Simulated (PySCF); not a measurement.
# SVWN5/DZVP2 (sfX2C, max memory mb 1860) run of Be2Cl2H2 ((ClBe-mu-H)2)

Aim: the vertical singlet–triplet gap of Be2Cl2H2 ((ClBe-mu-H)2) at SVWN5/DZVP2 (sfX2C, max memory mb 1860), from 2 runs. The job is set up through a Python script.

Program for the calculation: PySCF 2.14.0.

## 1. The structure to begin with

Be2Cl2H2: 6 atoms, total charge 0, spin state singlet. Geometry: a GFN2-xTB relaxation, a rough one for these elements and not checked as a minimum.

Bond lengths: Be1–Cl2 1.786 Å, Be4–Cl5 1.788 Å, Be1–H3 1.472 Å, H3–Be4 1.485 Å, Be1–H6 1.485 Å, Be4–H6 1.472 Å. Angles: Be1–H3–Be4 86.1°, Be1–H6–Be4 86.1°, Cl2–Be1–H3 133.3°, Cl2–Be1–H6 132.7°, Cl5–Be4–H6 133.4°, H3–Be4–Cl5 132.7°, H3–Be1–H6 93.9°, H3–Be4–H6 93.9°.

## 2. The polarisability at SVWN5/DZVP2 (sfX2C, max memory mb 1860)

Contents of run.py:

```python
import numpy
from pyscf import gto, dft
from pyscf.prop.polarizability import rks

mol = gto.M(
    atom='''
Be   0.138770   0.390780  -0.920240
Cl   0.400440   1.074490  -2.549450
H   -0.949960   0.511360   0.063320
Be  -0.138120  -0.390560   0.919940
Cl  -0.402170  -1.076590   2.549300
H    0.951040  -0.509480  -0.062880
''',
    verbose=3,
    max_memory=1860,
    charge=0,
    basis='dzvp2',
)

mf = dft.RKS(mol)
mf.xc = 'svwn'
mf = mf.x2c()
mf.kernel()

etot = mf.e_tot
print('Final energy', etot)
pol = rks.Polarizability(mf)
alpha = pol.polarizability()
print('isotropic polarizability %.4f bohr^3' % (numpy.trace(alpha) / 3))
alpha_w = pol.polarizability_with_freq(freq=0.0428)
```

The run is started by

```console
$ OMP_NUM_THREADS=1 python run.py
```

The program printed:

```text
converged SCF energy = -950.213169916019
Final energy -950.2131699160188
isotropic polarizability 48.0426 bohr^3
```

Wall time 48 s (1 thread of Intel Xeon 6975P-C (Granite Rapids), shared host); peak memory 0.22 GiB.

## 3. The triplet, same level

Contents of job.py:

```python
import numpy
from pyscf import gto, dft
from pyscf.prop.polarizability import uks

mol = gto.M(
    atom='''
Be       0.138770       0.390780      -0.920240
Cl       0.400440       1.074490      -2.549450
H       -0.949960       0.511360       0.063320
Be      -0.138120      -0.390560       0.919940
Cl      -0.402170      -1.076590       2.549300
H        0.951040      -0.509480      -0.062880
''',
    spin=2,
    verbose=3,
    max_memory=1860,
    basis='dzvp2',
)

calc0 = dft.UKS(mol)
calc0.xc = 'svwn'
calc0 = calc0.x2c()
calc0.kernel()
if not calc0.converged:
    calc0 = calc0.newton().run(calc0.mo_coeff, calc0.mo_occ)

energy = calc0.e_tot
print('E = %.10f Eh' % energy)
pol = uks.Polarizability(calc0)
alpha = pol.polarizability()
print('isotropic polarizability %.4f bohr^3' % (numpy.trace(alpha) / 3))
alpha_w = pol.polarizability_with_freq(freq=0.0428)
```

The run is started by

```console
$ OMP_NUM_THREADS=1 python job.py
```

The program printed:

```text
WARN: HOMO -0.104984740511781 >= LUMO -0.323634012451806

WARN: HOMO -0.11399199242958 >= LUMO -0.244310626963929

WARN: HOMO -0.0884323541597349 >= LUMO -0.269347749208547

WARN: HOMO -0.104427553280889 >= LUMO -0.282645167021394

WARN: HOMO -0.101562269687552 >= LUMO -0.281027815877515

WARN: HOMO -0.101362441355564 >= LUMO -0.280976420452151

WARN: HOMO -0.101112840855509 >= LUMO -0.280824802967936

WARN: HOMO -0.101154724536715 >= LUMO -0.280856209281019

WARN: HOMO -0.101145847821946 >= LUMO -0.280843839969781

WARN: HOMO -0.10114478026758 >= LUMO -0.280843918055836

WARN: HOMO -0.101145722919438 >= LUMO -0.280844575026246

converged SCF energy = -950.035186592473  <S^2> = 2.0010433  2S+1 = 3.0006954
E = -950.0351865925 Eh
isotropic polarizability 85.3211 bohr^3
```

Wall time 17 s (1 thread of Intel Xeon 6975P-C (Granite Rapids), shared host); peak memory 0.23 GiB.

## 4. What came out

Level: SVWN5/DZVP2 (sfX2C, max memory mb 1860).

| quantity | value |
| --- | --- |
| singlet: total energy | -950.21317 Eh |
| singlet: dipole moment | 0.01 D |
| singlet: HOMO energy | -7.53 eV |
| singlet: LUMO energy | -2.72 eV |
| singlet: HOMO–LUMO gap | 4.81 eV |
| singlet: mean static polarisability | 48.0 bohr³ |
| singlet: mean polarisability at ω = 0.0428 Eh | 48.6 bohr³ |
| triplet: total energy | -950.03519 Eh |
| triplet: dipole moment | 0.00 D |
| triplet: HOMO energy (highest over α and β) | -2.75 eV |
| triplet: ⟨S²⟩ | 2.001 |
| triplet: mean static polarisability | 85.3 bohr³ |
| triplet: mean polarisability at ω = 0.0428 Eh | 110.5 bohr³ |
| vertical energy of the triplet above the singlet | 4.843 eV |

At this shape the triplet lies 4.84 eV (467 kJ/mol) above the singlet. Mulliken charges (singlet) run from -0.13 on Be1 to +0.13 on H6; they depend strongly on the basis. Mulliken charges (triplet) run from -0.31 on Be1 to +0.21 on H3; they depend strongly on the basis.
